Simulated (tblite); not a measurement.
# CH4ClNO2Si (SMILES C=N[Si](O)(O)Cl) at GFN1-xTB (GBSA ether, solution state bar1mol)

What is the vertical electron affinity of CH4ClNO2Si at GFN1-xTB (GBSA ether, solution state bar1mol)? 

The calculation is run with tblite 0.8.0.

1 further run of the same task is left out (set aside as unsound or not needed).

### Step 1. The structure to begin with

CH4ClNO2Si: 10 atoms, total charge 0, spin state singlet. As SMILES, `C=N[Si](O)(O)Cl`. The shape comes from a force field and isn't a relaxed structure. This is one conformer, not always the lowest.

Bond lengths: C1–N2 1.352 Å, N2–Si3 1.710 Å, Si3–O4 1.622 Å, Si3–O5 1.670 Å, Si3–Cl6 2.011 Å, C1–H7 1.093 Å, C1–H8 1.054 Å, O4–H9 1.043 Å, O5–H10 0.932 Å. Some angles: C1–N2–Si3 117.1°, N2–Si3–O4 108.7°, N2–Si3–O5 106.4°, N2–Si3–Cl6 115.1°, O4–Si3–O5 109.0°, O4–Si3–Cl6 110.1°, O5–Si3–Cl6 107.4°, N2–C1–H7 122.8°, N2–C1–H8 116.8°, Si3–O4–H9 111.8°.

### Step 2. The polarisability at GFN1-xTB (GBSA ether, solution state bar1mol)

xtb_job.py reads:

```python
import json
import numpy as np
from tblite.interface import Calculator
from tblite.library import ffi

symbols = ["C", "N", "Si", "O", "O", "Cl", "H", "H", "H", "H"]
numbers = np.array([6, 7, 14, 8, 8, 17, 1, 1, 1, 1])
positions = np.array([  # bohr
    [0.574855, -3.377508, -0.352812],
    [-0.832235, -1.506868, -1.375532],
    [-0.501911, 1.446396, -0.106203],
    [-1.160670, 1.311470, 2.883344],
    [2.535068, 2.231011, -0.454101],
    [-2.572673, 4.159854, -1.776909],
    [1.863081, -3.070805, 1.233235],
    [0.376244, -5.190889, -1.152166],
    [-3.104064, 1.207913, 3.200440],
    [2.979342, 2.692860, -2.093817],
])

def dipole(field):
    xtb = Calculator("GFN1-xTB", numbers, positions, charge=0, uhf=0)
    xtb.set("verbosity", 0)
    xtb.set("accuracy", 0.01)
    xtb.add("gbsa-solvation", "ether", "bar1mol")
    xtb.add("electric-field", ffi.new("double[3]", list(field)))
    return xtb.singlepoint()

F = 0.0005  # field step, atomic units
sp = dipole([0.0, 0.0, 0.0])
alpha = np.array([(dipole(F * v).get('dipole') - dipole(-F * v).get('dipole')) / (2 * F) for v in np.eye(3)])
print(f"E = {sp.get('energy'):.8f} Eh")
print("polarizability tensor (bohr^3)")
for row in alpha:
    print("".join(f"{v:12.4f}" for v in row))
w = np.linalg.eigvalsh((alpha + alpha.T) / 2)
print("principal values", np.round(w, 3), " isotropic %.3f" % w.mean())
out = {k: np.asarray(sp.get(k)).tolist() for k in ("energy", "gradient", "charges", "dipole", "orbital-energies", "orbital-occupations")}
out.update(symbols=symbols, positions=(positions * 0.529177210903).tolist(), alpha=alpha.tolist())
json.dump(out, open("results.json", "w"))
```

On the command line:

```bash
$ python xtb_job.py
```

The log of the run:

```text
E = -23.13490029 Eh
polarizability tensor (bohr^3)
     50.6651    -13.0017      2.7394
    -13.0017     63.0413     -9.3604
      2.7394     -9.3603     44.4189
principal values [39.348 44.553 74.225]  isotropic 52.708
```

Wall time 0.14 s (1 thread of Arm Neoverse V2, shared host).

### Step 3. The doublet anion at the same level

script.py reads:

```python
import json
import numpy as np
from tblite.interface import Calculator
from tblite.library import ffi

symbols = ["C", "N", "Si", "O", "O", "Cl", "H", "H", "H", "H"]
numbers = np.array([6, 7, 14, 8, 8, 17, 1, 1, 1, 1])
positions = np.array([  # bohr
    [0.574855, -3.377508, -0.352812],
    [-0.832235, -1.506868, -1.375532],
    [-0.501911, 1.446396, -0.106203],
    [-1.160670, 1.311470, 2.883344],
    [2.535068, 2.231011, -0.454101],
    [-2.572673, 4.159854, -1.776909],
    [1.863081, -3.070805, 1.233235],
    [0.376244, -5.190889, -1.152166],
    [-3.104064, 1.207913, 3.200440],
    [2.979342, 2.692860, -2.093817],
])

def dipole(field):
    tb = Calculator("GFN1-xTB", numbers, positions, charge=-1, uhf=1)
    tb.set("verbosity", 0)
    tb.set("accuracy", 0.01)
    tb.add("gbsa-solvation", "ether", "bar1mol")
    tb.add("electric-field", ffi.new("double[3]", list(field)))
    return tb.singlepoint()

F = 0.0005  # field step, atomic units
result = dipole([0.0, 0.0, 0.0])
alpha = np.array([(dipole(F * v).get('dipole') - dipole(-F * v).get('dipole')) / (2 * F) for v in np.eye(3)])
print(f"E = {result.get('energy'):.8f} Eh")
print("polarizability tensor (bohr^3)")
for row in alpha:
    print("".join(f"{v:12.4f}" for v in row))
w = np.linalg.eigvalsh((alpha + alpha.T) / 2)
print("principal values", np.round(w, 3), " isotropic %.3f" % w.mean())
out = {k: np.asarray(result.get(k)).tolist() for k in ("energy", "gradient", "charges", "dipole", "orbital-energies", "orbital-occupations")}
out.update(symbols=symbols, positions=(positions * 0.529177210903).tolist(), alpha=alpha.tolist())
json.dump(out, open("results.json", "w"))
```

On the command line:

```bash
$ python script.py
```

The log of the run:

```text
E = -23.36781723 Eh
polarizability tensor (bohr^3)
     51.4674    -14.7908     -0.4436
    -14.7910     69.2488     -6.4892
     -0.4435     -6.4888     45.1255
principal values [40.086 47.247 78.508]  isotropic 55.281
```

It took 0.14 s on 1 thread of Arm Neoverse V2, shared host.

### Step 4. Outcome

At GFN1-xTB (GBSA ether, solution state bar1mol):

| quantity | value |
| --- | --- |
| singlet CH4ClNO2Si: total energy | -23.13490 Eh |
| singlet CH4ClNO2Si: dipole moment | 1.53 D |
| singlet CH4ClNO2Si: HOMO energy | -10.66 eV |
| singlet CH4ClNO2Si: LUMO energy | -8.07 eV |
| singlet CH4ClNO2Si: HOMO–LUMO gap | 2.59 eV |
| singlet CH4ClNO2Si: largest force on an atom | 4.773 eV/Å |
| singlet CH4ClNO2Si: mean static polarisability | 52.7 bohr³ |
| doublet anion: total energy | -23.36782 Eh |
| doublet anion: HOMO energy (as the program lists it) | -4.67 eV |
| doublet anion: LUMO energy (as the program lists it) | -2.49 eV |
| doublet anion: largest force on an atom | 3.946 eV/Å |
| doublet anion: mean static polarisability | 55.3 bohr³ |
| vertical electron affinity (to the doublet anion) | 6.338 eV |

At fixed nuclei the extra electron is bound by 6.34 eV (612 kJ/mol). The largest force (singlet CH4ClNO2Si) is 4.77 eV/Å: the shape isn't a stationary point for this species at this level. A minimal valence basis can't be trusted even for the sign of an electron affinity. xTB total energies overstate such differences by several eV unless an empirical shift is taken off; none is applied here. Mulliken charges (singlet CH4ClNO2Si) run from -0.55 on O5 to +0.56 on Si3.
